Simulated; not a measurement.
Working through harmonic frequencies at the relaxed geometry of CH4AlNO, SMILES N=C[O][AlH2]

Program: an electronic-structure code through its Python package.

Run as a notebook:

**Cell 1**
```python
from dataclasses import dataclass

import dft as az
import numpy as np
```

**Cell 2**
```python
@dataclass
class RunConfig:
    basis: str = "cc-pVDZ"
    functional: str = "PBE0"


opts = RunConfig()
```

**Cell 3**
```python
geometry_ang = [
    ("N", (0.0616, 1.7096, -0.2331)),
    ("C", (0.676, 1.0936, 0.65)),
    ("O", (0.5771, -0.2953, 0.7643)),
    ("Al", (-0.3249, -1.4894, -0.2486)),
    ("H", (-0.6207, 1.2961, -0.9539)),
    ("H", (1.3179, 1.6596, 1.3293)),
    ("H", (-0.3022, -3.0609, 0.079)),
    ("H", (-1.2927, -0.9705, -1.4428)),
]
molecule = az.Crystal.molecule()
for symbol, xyz in geometry_ang:
    molecule = molecule.atom(symbol, xyz)

setup = molecule.calculation()
setup = setup.basis(gaussian=opts.basis).functional(opts.functional)
setup = setup.accuracy("medium")
setup = setup.scf(lower_state_search="off")
symbols = [site.symbol for site in molecule.cartesian_sites]
start = np.array([site.position_ang for site in molecule.cartesian_sites], dtype=float)
summary = setup.relax(force_tolerance=0.003).run(threads=1, backend="cpu").report
end = np.array(summary["positions_ang"])
```

**Cell 4**
```python
print("bond        before    after (A)")
for i, j in [(0, 1), (0, 4), (1, 2), (1, 5), (2, 3), (3, 6), (3, 7)]:
    d0, d1 = (np.linalg.norm(xyz[i] - xyz[j]) for xyz in (start, end))
    print(f"{symbols[i]}{i}-{symbols[j]}{j}".ljust(10), f"{d0:8.4f} {d1:8.4f}")
for i, j, k in [(1, 0, 4), (0, 1, 2), (0, 1, 5), (2, 1, 5), (1, 2, 3), (2, 3, 6), (2, 3, 7), (6, 3, 7)]:
    u, v = end[i] - end[j], end[k] - end[j]
    print(f"angle {symbols[i]}{i}-{symbols[j]}{j}-{symbols[k]}{k}: {np.degrees(np.arccos(np.clip(u @ v / np.linalg.norm(u) / np.linalg.norm(v), -1, 1))):.2f} deg")

# frequencies need a stationary point, so they are taken at the relaxed geometry
minimum = az.Crystal.molecule()
for symbol, xyz in zip(symbols, end):
    minimum = minimum.atom(symbol, xyz.tolist())
vibrating = (
    minimum.calculation()
    .basis(gaussian=opts.basis)
    .functional(opts.functional)
    .accuracy("medium")
    .scf(lower_state_search="off")
    .phonons(temperatures=(200, 600, 100))
)
vib = vibrating.run(threads=1, backend="cpu").report["vibrations"]
sums = vib["harmonic_sums"]
modes = [m["omega_inv_cm"] for m in sums["modes_at_gamma"] if m["rigid_motion"] == "no"]
for number, w in enumerate(modes, start=1):
    print(f"mode {number:2d} {w:9.1f} 1/cm {w / 8065.544 * 1000:8.2f} meV")
print("imaginary modes:", sum(w < 0 for w in modes), " zero-point energy:", round(sums["zero_point_energy_ev"], 4), "eV")
print("T (K)   F_vib (eV)   S_vib (meV/K)   C_vib (meV/K)")
for row in zip(sums["temperatures_k"], sums["vibrational_free_energy_ev"], vib["entropy_ev_per_k"], vib["heat_capacity_ev_per_k"]):
    print(f"{row[0]:6.1f} {row[1]:11.4f} {1000 * row[2]:13.4f} {1000 * row[3]:15.4f}")
```
Output:
```text
bond        before    after (A)
N0-C1        1.2397   1.2652
N0-H4        1.0752   1.0289
C1-O2        1.3971   1.3476
C1-H5        1.0926   1.1005
O2-Al3       1.8071   1.7514
Al3-H6       1.6054   1.5807
Al3-H7       1.6223   1.5864
angle C1-N0-H4: 110.31 deg
angle N0-C1-O2: 128.91 deg
angle N0-C1-H5: 119.23 deg
angle O2-C1-H5: 111.83 deg
angle C1-O2-Al3: 135.20 deg
angle O2-Al3-H6: 113.78 deg
angle O2-Al3-H7: 118.58 deg
angle H6-Al3-H7: 127.64 deg
mode  1      62.1 1/cm     7.70 meV
mode  2     124.1 1/cm    15.39 meV
mode  3     168.0 1/cm    20.83 meV
mode  4     519.0 1/cm    64.34 meV
mode  5     605.8 1/cm    75.11 meV
mode  6     619.9 1/cm    76.86 meV
mode  7     677.5 1/cm    84.00 meV
mode  8     761.6 1/cm    94.42 meV
mode  9     877.4 1/cm   108.79 meV
mode 10    1068.7 1/cm   132.50 meV
mode 11    1151.6 1/cm   142.78 meV
mode 12    1267.8 1/cm   157.19 meV
mode 13    1394.1 1/cm   172.85 meV
mode 14    1746.8 1/cm   216.58 meV
mode 15    1928.9 1/cm   239.16 meV
mode 16    1958.6 1/cm   242.84 meV
mode 17    3145.1 1/cm   389.94 meV
mode 18    3454.5 1/cm   428.30 meV
imaginary modes: 0  zero-point energy: 1.3348 eV
T (K)   F_vib (eV)   S_vib (meV/K)   C_vib (meV/K)
 200.0      1.3009        0.3594          0.3519
 300.0      1.2562        0.5347          0.5235
 400.0      1.1941        0.7071          0.6780
 500.0      1.1150        0.8727          0.8072
 600.0      1.0198        1.0296          0.9134
```

**Cell 5**
```python
# all hydrogen replaced by deuterium
heavier = vibrating.phonons(masses={"H": 2.014102}).run(threads=1, backend="cpu").report["vibrations"]["harmonic_sums"]
print("deuterated (1/cm):", " ".join(f"{m['omega_inv_cm']:.0f}" for m in heavier["modes_at_gamma"] if m["rigid_motion"] == "no"))
print("zero-point energy falls by", round(sums["zero_point_energy_ev"] - heavier["zero_point_energy_ev"], 4), "eV")
```
Output:
```text
deuterated (1/cm): 51 108 138 398 457 529 555 659 733 834 951 1046 1216 1376 1422 1717 2330 2529
zero-point energy falls by 0.278 eV
```

These settings explore the input space; basis and method may be short of convergence. The frequencies are harmonic and unscaled, in a modest basis. The result belongs to the one conformer reached from this start, and soft torsions count as harmonic oscillators. Wall time of the script: 5 min on 1 thread of Arm Neoverse V2, with other jobs on the host, peak memory 0.21 GiB.

(Lines on the test bed's own set-up are left out of the output.)
